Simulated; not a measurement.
# SrTe: a single-point run

The task is a single-point run on SrTe. The structure is shown as the input types it. The cell is built on a prototype (NiAs type) and needn't be the phase found in nature.

Computed with an electronic-structure code (density functional or hybrid calculation with the settings of its input, plane waves (as first typed), unless a step's input says otherwise).

### 1 The structure to begin with

It takes space group P6_3/mmc (No. 194, hexagonal). Conventional cell: a = 4.661 Å, b = 4.661 Å, c = 8.107 Å, α = 90.00°, β = 90.00°, γ = 120.00°. Sr (site symmetry -3m) has 6 Te at 3.37 Å as nearest neighbours. Around Te (site symmetry -6m2) lie 6 Sr at 3.37 Å.

As a file:

```cif
data_structure
_symmetry_space_group_name_H-M 'P6_3/mmc'
_symmetry_Int_Tables_number 194
_cell_length_a 4.6614
_cell_length_b 4.6614
_cell_length_c 8.1068
_cell_angle_alpha 90.000
_cell_angle_beta 90.000
_cell_angle_gamma 120.000
_cell_volume 152.55
loop_
_atom_site_label
_atom_site_type_symbol
_atom_site_symmetry_multiplicity
_atom_site_Wyckoff_symbol
_atom_site_fract_x
_atom_site_fract_y
_atom_site_fract_z
_atom_site_occupancy
Sr1 Sr 2 a 0.00000 0.00000 0.00000 1
Te1 Te 2 c 0.33333 0.66667 0.25000 1
```

### 2 The calculation

input.yaml reads:

```yaml
crystal:
  lattice:
    - [4.6614069339, 0.0, 0.0]
    - [-2.3307034669, 4.0368968221, 0.0]
    - [0.0, 0.0, 8.1067910457]
  atoms:
    - { symbol: Sr, position: [0.0, 0.0, 0.0] }
    - { symbol: Sr, position: [0.0, 0.0, 0.5] }
    - { symbol: Te, position: [0.3333333333, 0.6666666667, 0.25] }
    - { symbol: Te, position: [0.6666666667, 0.3333333333, 0.75] }
kpoints:
  mp_grid: { grid: [6, 6, 2] }
hamiltonian:
  xc: pbe
scf:
  occupations: { method: fixed }
  n_extra_bands: 5
  mixing: { beta: 1.9 }
  max_iter: 56
output:
  forces: true
  stress: true
  eigenvalues: true
```

Command:

```sh
dft run input.yaml --threads 4 --pin off --max-ram 3686MiB --backend cpu --events-out ev --progress --plain --runs-dir out
```

What happens when this is run?

The program refused the input before any cycle. It says: «invalid value for `scf.mixing.beta`: must be finite and in (0, 1]; got 1.9»

The suspect setting: scf.mixing.beta is 1.9. The program checks this value's range before starting, and it fails the check.

The cure: delete scf.mixing.beta (the default then holds).

The run behind this (4 atoms in its input) lasted 0.02 s of wall time on 4 threads (processor not recorded). The program was a development build.
